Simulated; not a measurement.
# GdBi: the cost of one run

Computed with an electronic-structure code (DFT PBE+U (U_eff = 6 eV on Gd 4f), scalar-relativistic, plane waves, PAW, unless a step's input says otherwise).

## 1. Starting point

Symmetry: Fm-3m, No. 225, cubic system. Conventional cell: a = 6.397 Å, b = 6.397 Å, c = 6.397 Å, α = 90.00°, β = 90.00°, γ = 90.00°. Gd (site symmetry m-3m) has 6 Bi at 3.20 Å as nearest neighbours. Around Bi (site symmetry m-3m) lie 6 Gd at 3.20 Å.

Coordinates:

```
Gd Bi
1.0
     0.00000    3.19840    3.19840
     3.19840    0.00000    3.19840
     3.19840    3.19840    0.00000
Gd Bi
1 1
Cartesian
  0.0000 0.0000 0.0000
  3.1984 3.1984 3.1984
```

This cell comes from an earlier session at PBE+U (U_eff = 6 eV on Gd 4f): 32.719 Å³/atom at 0.04 GPa, on a 8×8×8 mesh.

## 2. Coarse mesh, to find the state of the open shells

Input file input.yaml:

```yaml
crystal:
  lattice:
    - [0.0, 3.1984019428, -3.1984019428]
    - [0.0, 3.1984019428, 3.1984019428]
    - [6.3968038856, 0.0, 0.0]
  atoms:
    - { symbol: Gd, position: [0.0, 0.0, 0.0], spin: 7.0 }
    - { symbol: Bi, position: [0.0, 1.0, 0.5] }
    - { symbol: Gd, position: [0.5, 0.5, 0.5], spin: 7.0 }
    - { symbol: Bi, position: [0.5, 1.5, 1.0] }
basis:
  ecutwfc: 420
  ecutrho_ratio: 4
kpoints:
  mp_grid: { grid: [3, 3, 2] }
hamiltonian:
  xc: pbe
  hubbard: { sites: [{ species: Gd, l: f, u_eff: 6.0 }] }
scf:
  occupations: { method: gaussian, width: 0.05 }
output:
  forces: true
  stress: true
  eigenvalues: true
  populations: true
  hubbard: { sites: [{ species: Gd, l: f }] }
magnetization:
  spin_polarized: true
```

Command:

```sh
$ dft run input.yaml --threads 8 --pin off --max-ram 22528MiB --backend cpu --events-out ev --progress --plain --runs-dir out
```

**Question.** How long does this run take on 8 threads of Intel Xeon 6975P-C (Granite Rapids), shared host, and how much memory does it need?

About 1.2 s, with a peak of 0.64 GiB.
